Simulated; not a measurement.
# LaPb3 (AuCu3 type): Hubbard U from linear response, part 4 of 4

Aim: compute U for the open shells of LaPb3 (AuCu3 type) from the response of their occupations, under several protocols, and apply it.

DFT with U by linear response, scalar-relativistic, plane waves, PAW. Earlier steps stand in the parts before.

### Step 5. PBE, one shot, started from U = 0, 2×2×2 q-mesh, atomic projectors

The input, input.yaml:

```yaml
crystal:
  lattice:
    - [4.9059984847, 0.0, 0.0]
    - [0.0, 4.9059984847, 0.0]
    - [0.0, 0.0, 4.9059984847]
  atoms:
    - { symbol: La, position: [0.0, 0.0, 0.0] }
    - { symbol: Pb, position: [0.0, 0.5, 0.5] }
    - { symbol: Pb, position: [0.5, 0.5, 0.0] }
    - { symbol: Pb, position: [0.5, 0.0, 0.5] }
basis:
  ecutwfc: 420
  ecutrho_ratio: 4
kpoints:
  mp_grid: { grid: [6, 6, 6] }
hamiltonian:
  xc: pbe
  hubbard:
    sites: [{ species: La, l: f, u_eff: linear-response }]
    lr: { qmesh: [2, 2, 2] }
    projectors: atomic
scf:
  occupations: { method: gaussian, width: 0.05 }
output:
  forces: true
  stress: true
  eigenvalues: true
  populations: true
  hubbard: { sites: [{ species: La, l: f }] }
  dos: { projected: true, de: 0.02 }
  write_density: true
  write_potential: true
  elf: true
  volumetric_format: npy
```

Command:

```console
> dft run input.yaml --threads 4 --pin off --max-ram 6144MiB --backend cpu --events-out ev --progress --plain --runs-dir out
```

What it wrote:

```text
Warning: output.stress: scf.convergence.dr2_threshold = 1e-7 eV (the SCF's general default) is looser than the 4e-10 eV advised for a printed stress (1e-10 eV for each atom of the cell: 4). What an SCF threshold leaves in a stress goes as its square root, and in the free energy as the threshold itself, and one threshold admits the most on a small cell: of the crystals measured, under no hybrid functional and no lock of the moments, on runs that ended without the residual-converged pass, on stresses that held no estimate of that error, the worst erred by over 100 MPa in a component at 1e-7 eV an atom and by under 5 at 1e-10. Set scf.convergence.dr2_threshold to 4e-10 eV or tighter. The threshold is an SCF's pass mark: one that does not reach it within its budget of iterations ends unconverged, or closes short of it on a stop that the run arms, and scf.convergence.dr2_threshold's page says what that costs each kind of run
Warning: RAYON_NUM_THREADS=4 ignored (pool sized by the plan → 4); use --threads N
Engine: dft, x86_64-unknown-linux-gnu
Pseudopotentials: kind: paw
Pseudopotential: La, paw, valence charge 11, recommended cutoff 420 eV (normal), La.paw
Pseudopotential: Pb, paw, valence charge 14, recommended cutoff 420 eV (normal), Pb.paw
Functional definition: PBE
  parameter kappa = 0.804
  parameter beta = 0.06672455060314922
  exchange = pbe_x(kappa = kappa, mu = beta*pi^2/3)
  correlation = pbe_c(beta = beta)
davidson cushion auto → on  (block headroom 5 < Hubbard manifold empty extent 7; pin scf.eigensolver.cushion to override)
LR-U cycle 1: input U_eff = [0.000] eV
Crystal: 4 atoms, lattice volume = 118.082 Å³
Basis set: ecut = 420 eV, 2325 PW (Γ), exchange–correlation on 72×72×72 points (8 copies of the dense FFT grid, shifted against one another)
Bands: 32, of which v1, the nominal top of the filled ones, is band 27 counted from 1 (26 counted from 0)
Symmetry: 48 space group operations
Space group: Pm-3m (ITA 221), of the structure as read, at distance tolerance 4.9e-5 Å
k-points: 20 of 216
Non-local potential: La, projectors of the file, l = 0: 3, l = 1: 2, l = 2: 2, l = 3: 3
Non-local potential: Pb, projectors of the file, l = 0: 2, l = 1: 2, l = 2: 2, l = 3: 2
PAW form: soft (Blöchl's): semilocal exchange-correlation on the pseudo side does not see the compensation charge
PAW one-centre angular grid: La, 590 points (default); XC on 64 Gauss nodes
PAW one-centre angular grid: Pb, 590 points (default); XC on 64 Gauss nodes
Initial density: superposition of atomic densities (chi_scale 0.1, normalization cell, long waves kept (reshape's long-wave potential 0.00 eV rms))
Initial wavefunctions: pseudopotential atomic-orbital guess
Functional: x = pbe(κ = 0.804, μ = 0.2195149727645171), c = pbe(β = 0.06672455060314922)
SCF iter   1: F=—  HF=-41975.744822 eV  |F-HF|=—  |Δ(HF+E_count)|=         —  Δρ=1.59e-1  dr2=6.56e1  ethr=1.00e-1  ⟨swp⟩=3.0  Hψ=1786  notcnv=0
preconditioner: auto → Kerker (q_TF=auto, 2.387 Å⁻¹)  [metal: Δε(μ)=0.007 eV  Ē_g=11.228 eV  σ=0.050 eV  W_gap=0.08  n_scr=26 (ndim 8)  ℏωp=24.4 eV  f_vac=0.000  D(μ)=17.71/eV (n_scr^D=256)]
iter 2 solved again at ethr=8.86e-3 eV; its pass at ethr=1.00e-1 eV (dr2=4.70e0 eV) is discarded
SCF iter   2: F=—  HF=-41973.774132 eV  |F-HF|=—  |Δ(HF+E_count)|=    1.97e0  Δρ=6.68e-2  dr2=4.86e0  ethr=8.86e-3  ⟨swp⟩=6.0  Hψ=3428  notcnv=0  defer=5
preconditioner: auto → Resta (q_TF=auto, 2.387 Å⁻¹)  ε∞=3.7  [insulator: Δε(μ)=0.076 eV  Ē_g=14.913 eV  σ=0.050 eV  W_gap=0.71  n_scr=26 (ndim 8)  ℏωp=24.4 eV  f_vac=0.000  D(μ)=3.37/eV (n_scr^D=26)  ε∞_Penn≈3.7]
SCF iter   3: F=—  HF=-41972.276678 eV  |F-HF|=—  |Δ(HF+E_count)|=    1.50e0  Δρ=4.56e-2  dr2=2.34e0  ethr=8.86e-3  ⟨swp⟩=2.6  Hψ=1436  notcnv=0  defer=6
SCF iter   4: F=—  HF=-41971.106920 eV  |F-HF|=—  |Δ(HF+E_count)|=    1.17e0  Δρ=7.56e-3  dr2=9.46e-2  ethr=4.42e-3  ⟨swp⟩=5.9  Hψ=1956  notcnv=0  defer=47
SCF iter   5: F=—  HF=-41971.094635 eV  |F-HF|=—  |Δ(HF+E_count)|=   1.23e-2  Δρ=3.86e-3  dr2=2.27e-2  ethr=1.78e-4  ⟨swp⟩=6.2  Hψ=1882  notcnv=0  defer=35
SCF iter   6: F=—  HF=-41971.088068 eV  |F-HF|=—  |Δ(HF+E_count)|=   6.57e-3  Δρ=4.27e-4  dr2=2.26e-4  ethr=4.28e-5  ⟨swp⟩=5.8  Hψ=1970  notcnv=0  defer=33
SCF iter   7: F=—  HF=-41971.088125 eV  |F-HF|=—  |Δ(HF+E_count)|=   5.67e-5  Δρ=1.88e-4  dr2=7.21e-5  ethr=4.26e-7  ⟨swp⟩=5.5  Hψ=2149  notcnv=0
SCF iter   8: F=—  HF=-41971.088120 eV  |F-HF|=—  |Δ(HF+E_count)|=   4.67e-6  Δρ=1.65e-4  dr2=5.14e-5  ethr=1.36e-7  ⟨swp⟩=2.0  Hψ=1313  notcnv=0
SCF iter   9: F=—  HF=-41971.088108 eV  |F-HF|=—  |Δ(HF+E_count)|=   1.27e-5  Δρ=6.72e-5  dr2=7.62e-6  ethr=9.70e-8  ⟨swp⟩=3.2  Hψ=1367  notcnv=0
[... 3 lines left out ...]
SCF iter  13: F=—  HF=-41971.088106 eV  |F-HF|=—  |Δ(HF+E_count)|=  1.16e-10  Δρ=2.53e-7  dr2=2.29e-10  ethr=1.42e-12  ⟨swp⟩=4.9  Hψ=2019  notcnv=0
SCF iter  14: F=-41971.088106 eV  HF=-41971.088106 eV  |F-HF|=3.64e-11  |Δ(HF+E_count)|=  6.55e-11  Δρ=4.01e-8  dr2=5.07e-12  ethr=1.00e-12  ⟨swp⟩=2.5  Hψ=1325  notcnv=0
SCF 1 converged in 14 iterations: F = -41971.088106 eV  dr2 = 5.07e-12
LR-U reference ψ shed before the perturbed-orbit SCFs — 0.02 GiB of wavefunction and exchange-operator storage released
NSCF: frozen V_eff on 20 k-points
NSCF: frozen V_eff on 80 k-points
DFPT response loops at q = (0, 0, -0.5) (fractional): preconditioner auto → Kerker (q_TF=auto, 2.387 Å⁻¹) (partly filled bands, converged f_vac=0.000); β = 1.00, the filter's whole step (`scf.mixing.beta` (0.50) is not read by the response loops under this deck's `scf.mixing.preconditioner`; to damp them name `kerker` or `kerker_dos`, under which they read `scf.mixing.beta`, and type it under 1.00, their step now; both keys bind the ground state too); Broyden in place of MSR1
NSCF: frozen V_eff on 80 k-points
DFPT response loops at q = (0, -0.5, -0.5) (fractional): mixed as the last ones told, above
NSCF: frozen V_eff on 20 k-points
DFPT response loops at q = (0, 0, 0) (fractional): mixed as the last ones told, above
NSCF: frozen V_eff on 40 k-points
DFPT response loops at q = (-0.5, -0.5, -0.5) (fractional): mixed as the last ones told, above
LR-U cycle 1: largest |computed − input| of the U and V asked for = 2.4621 eV
LR-U result after 1 cycle(s), on the 2×2×2 q mesh at shift [0, 0, 0]:
  orbit [0]: n₀ = 0.3567, χ₀ = -0.2439 eV⁻¹, χ = -0.1523 eV⁻¹, U = 2.462 eV (written back: yes)
  q = [0.0000, 0.0000, 0.0000], weight 0.1250: sites [0] shifted on 20 pairs of k-points with 32 bands, 4 passes, the loops' stops and last bands leave some 7.9e-5 eV⁻¹ in χ
  q = [0.0000, 0.0000, -0.5000], weight 0.3750: sites [0] shifted on 40 pairs of k-points with 32 bands, 4 passes, the loops' stops and last bands leave some 1.1e-4 eV⁻¹ in χ
  q = [0.0000, -0.5000, -0.5000], weight 0.3750: sites [0] shifted on 40 pairs of k-points with 32 bands, 4 passes, the loops' stops and last bands leave some 6.9e-5 eV⁻¹ in χ
  q = [-0.5000, -0.5000, -0.5000], weight 0.1250: sites [0] shifted on 20 pairs of k-points with 32 bands, 4 passes, the loops' stops and last bands leave some 6.4e-5 eV⁻¹ in χ
SCF iter   1: F=—  HF=-41973.725236 eV  |F-HF|=—  |Δ(HF+E_count)|=         —  Δρ=6.00e-2  dr2=1.64e1  ethr=3.10e-3  ⟨swp⟩=5.1  Hψ=2446  notcnv=0
preconditioner: auto → Kerker (q_TF=auto, 2.387 Å⁻¹)  [metal: Δε(μ)=0.020 eV  Ē_g=12.289 eV  σ=0.050 eV  W_gap=0.22  n_scr=26 (ndim 8)  ℏωp=24.4 eV  f_vac=0.000  D(μ)=8.14/eV (n_scr^D=80)]
SCF iter   2: F=—  HF=-41971.392606 eV  |F-HF|=—  |Δ(HF+E_count)|=    2.33e0  Δρ=2.60e-2  dr2=2.04e0  ethr=3.10e-3  ⟨swp⟩=5.2  Hψ=1649  notcnv=0  defer=13
preconditioner: auto → Resta (q_TF=auto, 2.387 Å⁻¹)  ε∞=3.9  [insulator: Δε(μ)=0.055 eV  Ē_g=14.336 eV  σ=0.050 eV  W_gap=0.52  n_scr=26 (ndim 8)  ℏωp=24.4 eV  f_vac=0.000  D(μ)=3.26/eV (n_scr^D=26)  ε∞_Penn≈3.9]
SCF iter   3: F=—  HF=-41970.842499 eV  |F-HF|=—  |Δ(HF+E_count)|=   5.50e-1  Δρ=1.02e-2  dr2=2.78e-1  ethr=3.10e-3  ⟨swp⟩=3.8  Hψ=1062  notcnv=0  defer=16
SCF iter   4: F=—  HF=-41970.753113 eV  |F-HF|=—  |Δ(HF+E_count)|=   8.94e-2  Δρ=1.77e-3  dr2=4.22e-3  ethr=5.25e-4  ⟨swp⟩=5.6  Hψ=1356  notcnv=0  defer=20
SCF iter   5: F=—  HF=-41970.753206 eV  |F-HF|=—  |Δ(HF+E_count)|=   9.27e-5  Δρ=5.05e-4  dr2=2.65e-4  ethr=7.97e-6  ⟨swp⟩=2.6  Hψ=1252  notcnv=0  defer=19
SCF iter   6: F=—  HF=-41970.753226 eV  |F-HF|=—  |Δ(HF+E_count)|=   1.99e-5  Δρ=9.50e-5  dr2=1.50e-5  ethr=5.00e-7  ⟨swp⟩=2.7  Hψ=1225  notcnv=0  defer=19
SCF iter   7: F=—  HF=-41970.753234 eV  |F-HF|=—  |Δ(HF+E_count)|=   8.52e-6  Δρ=1.22e-5  dr2=2.32e-7  ethr=2.82e-8  ⟨swp⟩=3.0  Hψ=1182  notcnv=0  defer=19
SCF iter   8: F=-41970.753234 eV  HF=-41970.753234 eV  |F-HF|=4.77e-9  |Δ(HF+E_count)|=   9.12e-8  Δρ=2.67e-6  dr2=1.18e-8  ethr=1.89e-10  ⟨swp⟩=17.9  Hψ=5517  notcnv=0
SCF 2 converged in 8 iterations: F = -41970.753234 eV  dr2 = 1.18e-8
SCF converged after 8 iterations
Free energy (F): -41970.753234 eV
Harris-Foulkes:  -41970.753234 eV  (|F-HF|=4.77e-9)
Internal energy: -41970.750960 eV  (E = F + TS)
E sigma→0 (E₀):  -41970.752097 eV
Entropy (-TS):   -0.002274 eV (-0.569 meV/atom)
Fermi energy:    12.324439 eV
--- Per-component energies (eV) ---
  E_band       = -95.447466
  E_kinetic    = 1065.361139
  E_local      = -3301.783959  (includes V_loc(G=0)·N_el)
  E_nonlocal   = 1142.327212
  E_hartree    = 1310.230254
  E_xc         = -802.691189
  E_vxc        = -546.931568  (∫ρ·V_xc dr)
  E_hubbard    = 0.256214  (on-site DFT+U / exact-exchange correction)
  E_vhub       = 0.251907  (the Hubbard potential's part of the band-sum identity)
  E_paw        = -36636.999593  (= ΣΔE_a)
  E_vpaw       = -1075.126273  (= ΣTr[D̂ρ^β])
  E_aug_tail   = 0.000144  (compensation charges beyond the density's cutoff)
  E_ewald      = -4747.451181
  E_smearing   = -0.002274  (= −TS)
  E_closure    = 0.000000  (closes the sum)
  Σ components = -41970.753234   (vs F -41970.753234, Δ=0.00e0)
--- Forces (eV/Å), atoms counted from 1 ---
  atom   1  La    -0.00000000     0.00000000     0.00000000
  atom   2  Pb     0.00000000    -0.00000000     0.00000000
  atom   3  Pb    -0.00000000    -0.00000000    -0.00000000
  atom   4  Pb     0.00000000    -0.00000000     0.00000000
  max |Σ_I F_I| component: 1.28e-28 eV/Å
--- Stress (GPa, compression-positive) ---
        3.002689       0.000000       0.000000
       -0.000000       3.002689      -0.000000
        0.000000      -0.000000       3.002689
  P = ⅓ Tr σ = 3.0027 GPa (30.027 kbar)
--- Band table (eV; the first three rows and the last of 20) ---
  k-point 0: bands = ["-21.1184", "-4.8857", "-4.8857", "-4.8857", "-4.8708", "-4.8156", "-4.8156", "-4.8156", "-4.7238", "-4.7238", "-4.6381", "-4.6381", "-4.6381", "-4.5825", "-4.5825", "-4.4454", "-4.4337", "-4.4337", "-4.4337", "1.0530", "5.3327", "5.3327", "9.8431", "9.8431", "9.8431", "13.4365", "13.4365", "13.4365", "13.6420", "13.6420", "13.7775", "13.7775"]
  k-point 1: bands = ["-21.1176", "-4.9833", "-4.9632", "-4.9632", "-4.8805", "-4.8109", "-4.8109", "-4.7889", "-4.7061", "-4.6727", "-4.6431", "-4.5819", "-4.5716", "-4.5348", "-4.5348", "-4.4599", "-4.4586", "-4.4586", "-4.4336", "1.2577", "4.8724", "5.4044", "9.8493", "9.8493", "10.2154", "11.9959", "12.7452", "12.7452", "13.7898", "13.7924", "14.4081", "14.4081"]
  k-point 2: bands = ["-21.1160", "-5.1197", "-5.0713", "-5.0713", "-4.8694", "-4.7454", "-4.7454", "-4.7443", "-4.6614", "-4.6542", "-4.6537", "-4.5813", "-4.5459", "-4.5459", "-4.5439", "-4.4974", "-4.4336", "-4.3933", "-4.3933", "1.8243", "3.8928", "5.5645", "9.8120", "9.8120", "10.8404", "11.1116", "12.4292", "12.4292", "13.8154", "13.9037", "14.5814", "14.6108"]
  k-point 19: bands = ["-21.1113", "-4.8793", "-4.8793", "-4.8793", "-4.7906", "-4.7906", "-4.7906", "-4.7661", "-4.7432", "-4.7432", "-4.7432", "-4.6191", "-4.6191", "-4.6191", "-4.5986", "-4.5986", "-4.4540", "-4.4540", "-4.4540", "3.8190", "3.8190", "3.8190", "7.8660", "9.5823", "9.5823", "9.5823", "14.4471", "14.4471", "14.4471", "14.5847", "14.5847", "14.5847"]
Occupation matrices written to <dir>
--- Löwdin populations: 4 sites ---
  site symbol       q [e]
     0     La     10.9583
     1     Pb     13.9733
     2     Pb     13.9733
     3     Pb     13.9733
  spilling = 0.002301 (of n_electrons = 53.000000)
--- Occupation matrices: 1 shell (run DFT+U table (atomic); ε = 2.14e-4) ---
  La0 f_4F: site group Oh (m-3m)
  La0 f_4F -      Tr n = 0.1058  λ = 0.011 0.011 0.011 0.012 0.020 0.020 0.020  [3× z3 0.33 (T1u 1.00) T1u(1.00) | xyz 1.00 (A2u 1.00) A2u(1.00) | 3× z(x2-y2) 0.33 (T2u 1.00) T2u(1.00)]
  Tr n, λ and their labels are of the run-group-symmetrised matrices; stabiliser: 96 of 96 elements of G0×{1,Θ} (closed), max defect 8.7e-17 at τ = 4.5e-5
```

Wall time 21 s (4 threads of AMD EPYC 7B13 (Zen 3), shared host); peak memory 0.79 GiB.

Result: volume 29.520 Å³/atom, pressure 3.00 GPa, no gap.

U = χ0⁻¹ − χ⁻¹ is taken from the full response matrices; their on-site elements and the result:

```csv
shell on atoms,occupation in the state that responds,χ0 (1/eV),χ (1/eV),U (eV)
La 1,0.36,-0.244,-0.152,2.46
```

The density of states, summed over windows 1 eV wide (Fermi level at zero):

```csv
from,to,total,Pb 6p,La 5d,Pb 6s
-7,-6,0.16,0.00,0.01,0.14
-6,-5,0.00,0.00,0.00,0.00
-5,-4,0.01,0.01,0.00,0.00
-4,-3,1.28,0.94,0.16,0.05
-3,-2,3.12,2.22,0.64,0.10
-2,-1,2.74,1.70,0.74,0.18
-1,0,1.92,1.09,0.51,0.17
0,1,2.45,1.29,0.64,0.23
```

Below -7 eV the file holds 5.2 more states, down to its end at -10 eV.

### Step 6. Results

This closing draws on all 4 parts.

| protocol | U (eV) | gap with that U (eV) | pressure (GPa) | wall time | CPU time |
| --- | --- | --- | --- | --- | --- |
| PBE, one shot, started from U = 0, 2×2×2 q-mesh, all-electron orthogonalised atomic projectors | 3.94 on La | metal | 2.8 | 21 s | 79 s |
| PBE, self-consistent, started from U = 0, 2×2×2 q-mesh, all-electron orthogonalised atomic projectors | 2.94 on La | metal | 2.7 | 2.3 min | 8.8 min |
| r²SCAN, self-consistent, started from U = 0, 2×2×2 q-mesh, all-electron orthogonalised atomic projectors | 2.90 on La | metal | 1.8 | 4.4 min | 17 min |
| PBE, one shot, started from U = 0, 2×2×2 q-mesh, atomic projectors | 2.46 on La | metal | 3.0 | 21 s | 78 s |

U on the La atoms ranges from 2.5 to 3.9 eV over these protocols: it depends on the protocol, as the rows show. The base state had no gap (PBE); with the computed U the gap is zero in every run. Spin–orbit coupling is left out, though the cell holds Pb; in elements this heavy it can shift levels and gaps by tenths of an eV.
